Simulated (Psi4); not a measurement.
# SiH2IF (SMILES F[SiH2]I): SCS-MP2/def2-SVPD (density fitting, core potential)

What is the vertical electron affinity of SiH2IF at SCS-MP2/def2-SVPD (density fitting, core potential)? The job is set up through a QCSchema input.

The calculation is run with Psi4 1.11.

6 further runs of the same task are left out: 1 that didn't finish, 5 set aside as unsound or not needed.

## 1. Starting point

The species is SiH2IF (5 atoms), meant as a singlet with charge 0. SMILES: `F[SiH2]I`. The shape is that of a PBE0-D4/def2-TZVP optimisation.

Bond lengths: F1–Si2 1.592 Å, Si2–I3 2.422 Å, Si2–H4 1.476 Å, Si2–H5 1.477 Å. Angles: F1–Si2–I3 109.3°, F1–Si2–H4 108.3°, F1–Si2–H5 108.3°, I3–Si2–H4 108.9°, I3–Si2–H5 108.9°, H4–Si2–H5 113.0°.

## 2. A single-point energy at SCS-MP2/def2-SVPD (density fitting, core potential)

Contents of input.json:

```json
{
  "schema_name": "qcschema_input",
  "schema_version": 1,
  "molecule": {
    "schema_name": "qcschema_molecule",
    "schema_version": 2,
    "symbols": ["F", "Si", "I", "H", "H"],
    "geometry": [-0.78820477, -0.47847865, 2.92378426, 0.25794762, -0.2670183, 0.11017103, -2.32417416, 2.68700158, -2.24499464, 0.07577802, -2.78186583, -1.08451382, 2.87276165, 0.70108839, 0.2173185],
    "molecular_charge": 0,
    "molecular_multiplicity": 1
  },
  "driver": "energy",
  "model": {
    "method": "scs-mp2",
    "basis": "def2-SVPD"
  },
  "keywords": {
    "scf_type": "disk_df",
    "num_frozen_docc": 10,
    "mp2_type": "df"
  }
}
```

The run is started by

```console
$ psi4 --qcschema input.json -n 1 --memory 1600MB
```

stdout:

```text
[...]
    !!!  WARNING: ECP capability is in beta. Please check occupations closely.  !!!
[...]
  Running in c1 symmetry.
[...]
  Nuclear repulsion =  176.635999100991711
[...]
  Multiplicity = 1
[...]
  Nalpha       = 25
  Nbeta        = 25
[...]
    Number of basis functions: 98
[...]
   @DF-RHF iter   1:  -685.85803790425666   -2.58071e+00   6.85922e-03 DIIS/ADIIS
[...]
   @DF-RHF iter  11:  -686.11941894378378   -1.54614e-11   6.73610e-09 DIIS
[...]
    Orbital Energies [Eh]
    ---------------------
    Doubly Occupied:
       1A    -68.859399     2A    -26.308102     3A     -7.743832
       4A     -6.218777     5A     -5.598212     6A     -5.589428
       7A     -5.589100     8A     -4.330823     9A     -4.329497
      10A     -4.328184    11A     -2.293386    12A     -2.289469
      13A     -2.289139    14A     -2.280287    15A     -2.280284
      16A     -1.586783    17A     -0.920571    18A     -0.782432
      19A     -0.694045    20A     -0.690968    21A     -0.643722
      22A     -0.520243    23A     -0.461510    24A     -0.390974
      25A     -0.385636
[...]
  @DF-RHF Final Energy:  -686.11941894378378
   => Energetics <=
    Nuclear Repulsion Energy =            176.6359991009917110
    One-Electron Energy =               -1410.7012309786239257
    Two-Electron Energy =                 547.9458129338484014
    Total Energy =                       -686.1194189437837849
[...]
 Multipole Moments:
 ------------------------------------------------------------------------------------
     Multipole            Electronic (a.u.)      Nuclear  (a.u.)        Total (a.u.)
 ------------------------------------------------------------------------------------
 L = 1.  Multiply by 2.5417464519 to convert [e a0] to [Debye]
 Dipole X            :        -26.1195640           26.5640777            0.4445136
 Dipole Y            :         34.3338959          -34.5771099           -0.2432140
 Dipole Z            :        -35.7370842           35.4323946           -0.3046896
 Magnitude           :                                                    0.5912539
[...]
	SCS-MP2 Total Energy (a.u.)        :  -686.52955793164517
	SOS-MP2 Total Energy (a.u.)        :  -686.49237735473309
	SCSN-MP2 Total Energy (a.u.)       :  -686.31573238987971
[...]
	SOS-PI-MP2 Total Energy (a.u.)     :  -686.55453708989126
[...]
	MP2 Total Energy (a.u.)            :  -686.54175935031117
[...]
```

The result, in JSON:

```text
{
 "driver": "energy",
 "model": {
  "method": "scs-mp2",
  "basis": "def2-SVPD"
 },
 "success": true,
 "return_result": -686.5295579316452,
 "properties": {
  "calcinfo_nbasis": 98,
  "calcinfo_nmo": 98,
  "calcinfo_nalpha": 25,
  "calcinfo_nbeta": 25,
  "calcinfo_natom": 5,
  "nuclear_repulsion_energy": 176.6359991009917,
  "return_energy": -686.5295579316452,
  "scf_one_electron_energy": -1410.701230978624,
  "scf_two_electron_energy": 547.9458129338484,
  "scf_dipole_moment": [0.44451364739671106, -0.24321398893037127, -0.30468961812571393],
  "scf_total_energy": -686.1194189437838,
  "scf_iterations": 11,
  "mp2_same_spin_correlation_energy": -0.11154173073627326,
  "mp2_opposite_spin_correlation_energy": -0.3107986757910602,
  "mp2_singles_energy": 0.0,
  "mp2_doubles_energy": -0.42234040652733346,
  "mp2_correlation_energy": -0.4223404065273826,
  "mp2_total_energy": -686.5417593503112
 }
}
```

It took 5.4 s on 1 thread of Intel Xeon Platinum 8488C (Sapphire Rapids), shared host; peak memory 0.6 GiB.

## 3. The doublet anion

Contents of job.json:

```json
{
  "schema_name": "qcschema_input",
  "schema_version": 1,
  "molecule": {
    "schema_name": "qcschema_molecule",
    "schema_version": 2,
    "symbols": ["F", "Si", "I", "H", "H"],
    "geometry": [-0.78820477, -0.47847865, 2.92378426, 0.25794762, -0.2670183, 0.11017103, -2.32417416, 2.68700158, -2.24499464, 0.07577802, -2.78186583, -1.08451382, 2.87276165, 0.70108839, 0.2173185],
    "molecular_charge": -1,
    "molecular_multiplicity": 2
  },
  "driver": "energy",
  "model": {
    "method": "scs-mp2",
    "basis": "def2-SVPD"
  },
  "keywords": {
    "reference": "uhf",
    "scf_type": "disk_df",
    "num_frozen_docc": 10,
    "mp2_type": "df"
  }
}
```

The run is started by

```console
$ psi4 --qcschema job.json -n 1 --memory 1600MB
```

stdout:

```text
[...]
    !!!  WARNING: ECP capability is in beta. Please check occupations closely.  !!!
[...]
  Running in c1 symmetry.
[...]
  Nuclear repulsion =  176.635999100991711
[...]
  Multiplicity = 2
[...]
  Nalpha       = 26
  Nbeta        = 25
[...]
    Number of basis functions: 98
[...]
   @DF-UHF iter   1:  -685.65709675573214   -2.37977e+00   7.86808e-03 ADIIS/DIIS
[...]
   @DF-UHF iter  20:  -686.06418073707005   -4.00178e-11   5.36192e-09 DIIS
[...]
   @S^2 Observed:                7.548720968E-01
[...]
    Orbital Energies [Eh]
    ---------------------
    Alpha Occupied:
       1A    -68.706047     2A    -26.181340     3A     -7.589165
       4A     -6.068964     5A     -5.442870     6A     -5.434357
       7A     -5.433991     8A     -4.180566     9A     -4.178856
      10A     -4.177189    11A     -2.139007    12A     -2.134446
      13A     -2.134080    14A     -2.125042    15A     -2.125038
      16A     -1.462054    17A     -0.768751    18A     -0.654972
      19A     -0.569182    20A     -0.568272    21A     -0.512769
      22A     -0.388116    23A     -0.312284    24A     -0.239052
      25A     -0.234276    26A      0.048910
    Alpha Virtual:
[...]
  @DF-UHF Final Energy:  -686.06418073707005
   => Energetics <=
    Nuclear Repulsion Energy =            176.6359991009917110
    One-Electron Energy =               -1417.9763507357240542
    Two-Electron Energy =                 555.2761708976622685
    Total Energy =                       -686.0641807370700462
  UHF NO Occupations:
  HONO-2 :   24  A 1.9999142
  HONO-1 :   25  A 1.9977688
[...]
 Multipole Moments:
 ------------------------------------------------------------------------------------
     Multipole            Electronic (a.u.)      Nuclear  (a.u.)        Total (a.u.)
 ------------------------------------------------------------------------------------
 L = 1.  Multiply by 2.5417464519 to convert [e a0] to [Debye]
 Dipole X            :        -24.1257909           26.5640777            2.4382868
 Dipole Y            :         31.9020973          -34.5771099           -2.6750126
 Dipole Z            :        -33.5150455           35.4323946            1.9173490
 Magnitude           :                                                    4.0959934
[...]
	SCS-MP2 Total Energy (a.u.)        :  -686.48508563024450
	SOS-MP2 Total Energy (a.u.)        :  -686.44588974278781
	SCSN-MP2 Total Energy (a.u.)       :  -686.27113502284158
[...]
	SOS-PI-MP2 Total Energy (a.u.)     :  -686.50950791040748
[...]
	MP2 Total Energy (a.u.)            :  -686.49985923753843
[...]
```

The result, in JSON:

```text
{
 "driver": "energy",
 "model": {
  "method": "scs-mp2",
  "basis": "def2-SVPD"
 },
 "success": true,
 "return_result": -686.4850856302445,
 "properties": {
  "calcinfo_nbasis": 98,
  "calcinfo_nmo": 98,
  "calcinfo_nalpha": 26,
  "calcinfo_nbeta": 25,
  "calcinfo_natom": 5,
  "nuclear_repulsion_energy": 176.6359991009917,
  "return_energy": -686.4850856302445,
  "scf_one_electron_energy": -1417.976350735724,
  "scf_two_electron_energy": 555.2761708976623,
  "scf_dipole_moment": [2.4382867624031554, -2.6750126215376255, 1.9173490193192748],
  "scf_total_energy": -686.06418073707,
  "scf_iterations": 20,
  "mp2_same_spin_correlation_energy": -0.11758766237019022,
  "mp2_opposite_spin_correlation_energy": -0.3180908380981815,
  "mp2_singles_energy": 0.0,
  "mp2_doubles_energy": -0.43567850046837175,
  "mp2_correlation_energy": -0.4356785004683843,
  "mp2_total_energy": -686.4998592375384
 }
}
```

It took 7.5 s on 1 thread of Intel Xeon Platinum 8488C (Sapphire Rapids), shared host; peak memory 0.59 GiB.

## 4. Results

At SCS-MP2/def2-SVPD (density fitting, core potential), 10 core orbitals frozen:

| quantity | value |
| --- | --- |
| singlet SiH2IF: total energy | -686.52956 Eh |
| singlet SiH2IF: HOMO energy (Hartree–Fock orbitals) | -10.49 eV |
| singlet SiH2IF: LUMO energy (Hartree–Fock orbitals) | 1.65 eV |
| singlet SiH2IF: HOMO–LUMO gap (Hartree–Fock orbitals) | 12.15 eV |
| singlet SiH2IF: correlation energy (10 core orbitals frozen) | -410.1 mEh |
| doublet anion: total energy | -686.48509 Eh |
| doublet anion: HOMO energy (Hartree–Fock orbitals) (highest over α and β) | 1.33 eV |
| doublet anion: LUMO energy (Hartree–Fock orbitals) (lowest over α and β) | 5.02 eV |
| doublet anion: correlation energy (10 core orbitals frozen) | -420.9 mEh |
| doublet anion: ⟨S²⟩ of the reference determinant | 0.755 |
| vertical electron affinity (to the doublet anion) | -1.210 eV |

**Reading.** The anion lies 1.21 eV (28 kcal/mol) above the neutral: the electron isn't bound at this level, and such a value depends on the basis. The HOMO (doublet anion) lies at positive energy, 1.33 eV: the electron is unbound at this level or held by a compact basis; values depend on the basis.
